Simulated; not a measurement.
Task: vertical energies of changing the electron count of CH7OPSi2, SMILES C[SiH2]P1O[SiH2]1, with the DFT code, driven from Python. Give the script and its output. Use (for the species named): r2scan0, STO-3G basis, multiplicity 1.

```csv
atom,x (Å),y (Å),z (Å)
C,-0.8690,1.4601,0.5239
Si,0.6138,0.5575,0.8921
P,1.5329,-0.1947,-0.9809
O,0.3500,-0.5916,-1.8103
Si,0.3560,-2.0557,-1.0692
H,-1.6749,0.8888,0.0366
H,-1.3332,1.9191,1.4284
H,-0.6764,2.3604,-0.1685
H,0.3409,-0.5575,1.8527
H,1.6031,1.4413,1.5967
H,-0.8985,-2.2059,-0.2341
H,0.7323,-3.0770,-2.0335
```

`ip_ch7opsi2.py`:
```python
import dft as az


def total_energy(molecule, charge=0, unpaired=0):
    calc = (
        molecule.calculation()
        .basis(gaussian="STO-3G")
        .functional("r2scan0")
        .scf(lower_state_search="standard")
    )
    if charge:
        calc = calc.charge(charge)
    if unpaired:
        calc = calc.spin("collinear", total=unpaired)
    return calc.run().report["free_energy_ev"]

GEOMETRY = """
C    -0.86900    1.46010    0.52390
Si    0.61380    0.55750    0.89210
P     1.53290   -0.19470   -0.98090
O     0.35000   -0.59160   -1.81030
Si    0.35600   -2.05570   -1.06920
H    -1.67490    0.88880    0.03660
H    -1.33320    1.91910    1.42840
H    -0.67640    2.36040   -0.16850
H     0.34090   -0.55750    1.85270
H     1.60310    1.44130    1.59670
H    -0.89850   -2.20590   -0.23410
H     0.73230   -3.07700   -2.03350
"""


def main() -> None:
    system = az.Crystal.molecule()
    for line in GEOMETRY.strip().splitlines():
        symbol, *xyz = line.split()
        system = system.atom(symbol, [float(v) for v in xyz])

    parent = total_energy(system, 0, 0)
    cation = total_energy(system, 1, 1)
    print(f"E(N)   = {parent:.5f} eV")
    print(f"E(N-1) = {cation:.5f} eV  (1 unpaired)")
    print(f"vertical ionisation energy {cation - parent:.3f} eV")


if __name__ == "__main__":
    main()
```

```console
$ python ip_ch7opsi2.py
E(N)   = -27907.85003 eV
E(N-1) = -27902.57856 eV  (1 unpaired)
vertical ionisation energy 5.271 eV
```

At this unrelaxed geometry removing an electron costs 5.27 eV.

What to keep in mind:
- The settings weren't tested for convergence.
- The geometry is a force-field or estimated start, not a minimum of this method, and the basis set is short of its limit. All parts are taken at fixed geometry, without zero-point energy. At an unrelaxed start these energies can be a whole eV from those at the minimum, and a small affinity can change sign.
- Wall time of the script: 19 s on 1 thread of Arm Neoverse V1, with other jobs on the host, peak memory 0.29 GiB.
